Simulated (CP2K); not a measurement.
**C2H8SSn (SMILES SC[CH2][SnH3]) at PM6**

What is the energy change on altering one bond length of C2H8SSn at PM6? 

The results are computed with CP2K 2026.2.

1 further run of the same task is left out (it didn't finish).

## (1) The structure to begin with

C2H8SSn has 12 atoms, charge 0, and is taken as a singlet. SMILES: `SC[CH2][SnH3]`. Geometry: a rough force-field guess. This is one conformer, not always the lowest.

Bond lengths: S1–C2 1.778 Å, C2–C3 1.504 Å, C3–Sn4 2.245 Å, S1–H5 1.459 Å, C2–H6 1.125 Å, C2–H7 1.107 Å, C3–H8 1.117 Å, C3–H9 1.052 Å, Sn4–H10 1.726 Å, Sn4–H11 1.725 Å, Sn4–H12 1.732 Å. Some angles: S1–C2–C3 107.8°, C2–C3–Sn4 109.6°, S1–C2–H6 109.4°, S1–C2–H7 112.0°, C3–C2–H6 111.3°, C3–C2–H7 109.0°, C2–S1–H5 92.0°, C2–C3–H8 110.6°, C2–C3–H9 112.6°, Sn4–C3–H8 103.9°.

## (2) Energy and gradient at PM6

File job.inp:

```
&FORCE_EVAL
    METHOD QUICKSTEP
    &DFT
        &QS
            METHOD PM6
            EPS_DEFAULT 1.0E-10
            &SE
                &COULOMB
                    CUTOFF [angstrom] 50
                    RC_RANGE [angstrom] 0
                &END COULOMB
                &EXCHANGE
                    CUTOFF [angstrom] 50
                    RC_RANGE [angstrom] 0
                &END EXCHANGE
            &END SE
        &END QS
        &POISSON
            PERIODIC NONE
            POISSON_SOLVER ANALYTIC
        &END POISSON
        &SCF
            SCF_GUESS ATOMIC
            EPS_SCF 1.0E-07
            MAX_SCF 40
            &OT
                MINIMIZER DIIS
                PRECONDITIONER FULL_ALL
            &END OT
            &OUTER_SCF
                EPS_SCF 1.0E-07
                MAX_SCF 10
            &END OUTER_SCF
        &END SCF
        &PRINT
            &MOMENTS
                PERIODIC F
                REFERENCE COM
                MAX_MOMENT 1
            &END MOMENTS
            &MO_CUBES
                NLUMO 5
                NHOMO -1
                WRITE_CUBE F
            &END MO_CUBES
            &HIRSHFELD OFF
            &END HIRSHFELD
        &END PRINT
    &END DFT
    &SUBSYS
        &CELL
            ABC 13.6 11.9 11.4
            PERIODIC NONE
        &END CELL
        &COORD
            S     -2.574100     0.410900     0.797100
            C     -0.924000     0.612500     0.166000
            C     -0.245100    -0.728900     0.217900
            Sn     1.871900    -0.529500    -0.502600
            H     -2.895200     1.812300     0.550500
            H     -0.376300     1.372200     0.788700
            H     -0.921600     0.976700    -0.879800
            H     -0.138300    -1.075300     1.274500
            H     -0.745600    -1.457400    -0.351700
            H      2.663200     0.621700     0.510400
            H      2.586200    -2.095500    -0.396100
            H      1.775900     0.025200    -2.141000
        &END COORD
        &TOPOLOGY
            &CENTER_COORDINATES
            &END CENTER_COORDINATES
        &END TOPOLOGY
    &END SUBSYS
    &PRINT
        &FORCES ON
        &END FORCES
    &END PRINT
&END FORCE_EVAL

&GLOBAL
    PROJECT job
    RUN_TYPE ENERGY_FORCE
    PRINT_LEVEL MEDIUM
&END GLOBAL
```

Run with:

```console
$ OMP_NUM_THREADS=1 cp2k.psmp job.inp > job.out
```

What it wrote (excerpt; [...] marks lines left out):

```text
CP2K| version string:                                       CP2K version 2026.2
[...]
 GLOBAL| Method name                                                        CP2K
[...]
 GLOBAL| Run type                                                   ENERGY_FORCE
[...]
                             - Atoms:                                         12
[...]
                             - Spherical basis functions:                     29
[...]
 Number of electrons:                                                         26
[...]
     1 OT DIIS     0.15E+00    0.0     0.32399457       -16.8194241742 -1.68E+01
[...]
    14 OT DIIS     0.15E+00    0.0     0.00000009       -22.0728354278 -1.81E-12
  *** SCF run converged in    14 steps ***
  Core-core repulsion energy [eV]:                           1531.19405998202410
  Core Hamiltonian energy [eV]:                              -916.83518715285481
  Two-electron integral energy [eV]:                        -2429.98254091592889
  Electronic energy [eV]:                                   -2131.82645761081949
  Total energy [eV]:                                         -600.63239762879527
  Atomic reference energy [eV]:                               602.36735478464414
  Heat of formation [kcal/mol]:                                40.00906564865892
[...]
 SE_DIPOLE| Moment [Debye]         -2.48045422      -1.02619754       0.95173702
 SE_DIPOLE| Derivative [a.u.]       0.00000000       0.00000000       0.00000000
 *** WARNING in qs_scf_post_se.F:140 :: Printing of MO cube files not ***
 *** implemented for Semi-Empirical method.                           ***
 ENERGY| Total FORCE_EVAL ( QS ) energy [hartree]            -22.072835427813416
 FORCES| Atomic forces [hartree/bohr]
 FORCES|   Atom     x               y               z               |f|
 FORCES|      1 -2.74480778E-02  4.70277672E-02 -3.52834726E-03   5.45660801E-02
 FORCES|      2  2.90552485E-02  1.60059726E-03 -5.25396539E-03   2.95698078E-02
 FORCES|      3  2.35770101E-02  1.48000108E-02  2.11355563E-02   3.49517878E-02
 FORCES|      4 -1.82010145E-03  3.46646404E-06 -4.71994601E-03   5.05872233E-03
 FORCES|      5  1.95043703E-03 -4.29104280E-02  1.03044757E-02   4.41734225E-02
 FORCES|      6 -2.90626631E-03 -4.47772144E-03 -4.63953760E-03   7.07260081E-03
 FORCES|      7 -2.92673244E-03  3.26932425E-03 -9.89021117E-05   4.38908025E-03
 FORCES|      8 -2.06853543E-03 -7.73553835E-04 -8.92473400E-03   9.19391654E-03
 FORCES|      9 -6.69839281E-03 -1.62560440E-02 -1.09955946E-02   2.07371775E-02
 FORCES|     10 -6.07039864E-03 -7.67477081E-03 -5.91433624E-03   1.14337754E-02
 FORCES|     11 -5.17389061E-03  9.79612707E-03 -1.92606993E-04   1.10801781E-02
 FORCES|     12  5.29699789E-04 -4.40477499E-03  1.28279382E-02   1.35734528E-02
 FORCES| Sum     5.48172618E-16  9.15933995E-16  1.76941795E-16
[...]
```

Run time: 2.4 s. Hardware: 1 thread of Intel Xeon Platinum 8259CL at 2.50GHz (Skylake/Cascade Lake), shared host; peak memory 0.19 GiB.

## (3) The distorted shape, same level

File gas.inp:

```
&FORCE_EVAL
 METHOD Quickstep
 &DFT
  &QS
   METHOD PM6
   EPS_DEFAULT 1.0E-10
   &SE
    &COULOMB
     CUTOFF [angstrom] 50
     RC_RANGE [angstrom] 0
    &END
    &EXCHANGE
     CUTOFF [angstrom] 50
     RC_RANGE [angstrom] 0
    &END
   &END
  &END
  &POISSON
   PERIODIC NONE
   POISSON_SOLVER ANALYTIC
  &END
  &SCF
   SCF_GUESS ATOMIC
   EPS_SCF 1.0E-07
   MAX_SCF 40
   &OT
    MINIMIZER DIIS
    PRECONDITIONER FULL_ALL
   &END
   &OUTER_SCF
    EPS_SCF 1.0E-07
    MAX_SCF 10
   &END
  &END
  &PRINT
   &MOMENTS
    PERIODIC F
    REFERENCE COM
    MAX_MOMENT 1
   &END
   &MO_CUBES
    NLUMO 5
    NHOMO -1
    WRITE_CUBE F
   &END
   &HIRSHFELD OFF
   &END
  &END
 &END
 &SUBSYS
  &CELL
   ABC 15.7 11.7 12.1
   PERIODIC NONE
  &END
  &COORD
   S     -4.691060     0.211504     1.517586
   C     -3.040960     0.413104     0.886486
   C     -2.362060    -0.928296     0.938386
   Sn     1.871900    -0.529500    -0.502600
   H     -5.012160     1.612904     1.270986
   H     -2.493260     1.172804     1.509186
   H     -3.038560     0.777304    -0.159314
   H     -2.255260    -1.274696     1.994986
   H     -2.862560    -1.656796     0.368786
   H      2.663200     0.621700     0.510400
   H      2.586200    -2.095500    -0.396100
   H      1.775900     0.025200    -2.141000
  &END
  &TOPOLOGY
   &CENTER_COORDINATES
   &END
  &END
 &END
 &PRINT
  &FORCES ON
  &END
 &END
&END

&GLOBAL
 PROJECT_NAME gas
 RUN_TYPE ENERGY_FORCE
 PRINT_LEVEL MEDIUM
&END
```

Run with:

```console
$ OMP_NUM_THREADS=1 cp2k.psmp -i gas.inp -o gas.out
```

What it wrote (excerpt; [...] marks lines left out):

```text
CP2K| version string:                                       CP2K version 2026.2
[...]
 GLOBAL| Method name                                                        CP2K
[...]
 GLOBAL| Run type                                                   ENERGY_FORCE
[...]
                             - Atoms:                                         12
[...]
                             - Spherical basis functions:                     29
[...]
 Number of electrons:                                                         26
[...]
     1 OT DIIS     0.15E+00    0.0     0.34668048       -16.7341588280 -1.67E+01
[...]
    16 OT DIIS     0.15E+00    0.0     0.00000008       -21.8901962948 -8.58E-12
  *** SCF run converged in    16 steps ***
  Core-core repulsion energy [eV]:                           1353.54976802796341
  Core Hamiltonian energy [eV]:                              -911.15842331691113
  Two-electron integral energy [eV]:                        -2076.10775756832891
  Electronic energy [eV]:                                   -1949.21230210107547
  Total energy [eV]:                                         -595.66253407311206
  Atomic reference energy [eV]:                               602.36735478464414
  Heat of formation [kcal/mol]:                               154.61685097285709
[...]
 SE_DIPOLE| Moment [Debye]         -4.86726533      -1.27554048       1.82488519
 SE_DIPOLE| Derivative [a.u.]       0.00000000       0.00000000       0.00000000
 *** WARNING in qs_scf_post_se.F:140 :: Printing of MO cube files not ***
 *** implemented for Semi-Empirical method.                           ***
 ENERGY| Total FORCE_EVAL ( QS ) energy [hartree]            -21.890196294798869
[...]
```

Run time: 2.2 s. Hardware: 1 thread of Intel Xeon Platinum 8259CL at 2.50GHz (Skylake/Cascade Lake), shared host; peak memory 0.19 GiB.

## (4) What came out

At PM6:

| quantity | value |
| --- | --- |
| first shape: total energy | -22.07284 Eh |
| first shape: dipole moment | 2.85 D |
| first shape: heat of formation at this unrelaxed shape | 40.0 kcal/mol |
| first shape: largest force on an atom | 2.806 eV/Å |
| distorted shape: total energy | -21.89020 Eh |
| distorted shape: dipole moment | 5.35 D |
| distorted shape: heat of formation at this unrelaxed shape | 154.6 kcal/mol |
| distorted shape: largest force on an atom | 3.146 eV/Å |
| energy change with the C3–Sn4 bond stretched from 2.245 to 4.490 Å | 4.970 eV |

What this shows: One bond (distorted shape) is far stretched, which a spin-restricted single reference describes badly. With the C3–Sn4 bond stretched from 2.245 to 4.490 Å the energy rises by 4.97 eV (115 kcal/mol). The first shape isn't relaxed at this level, so the change isn't measured from a minimum. A restricted reference can't describe the breaking bond well at this length. The largest force (first shape) is 2.81 eV/Å: the shape isn't a stationary point for this species at this level.
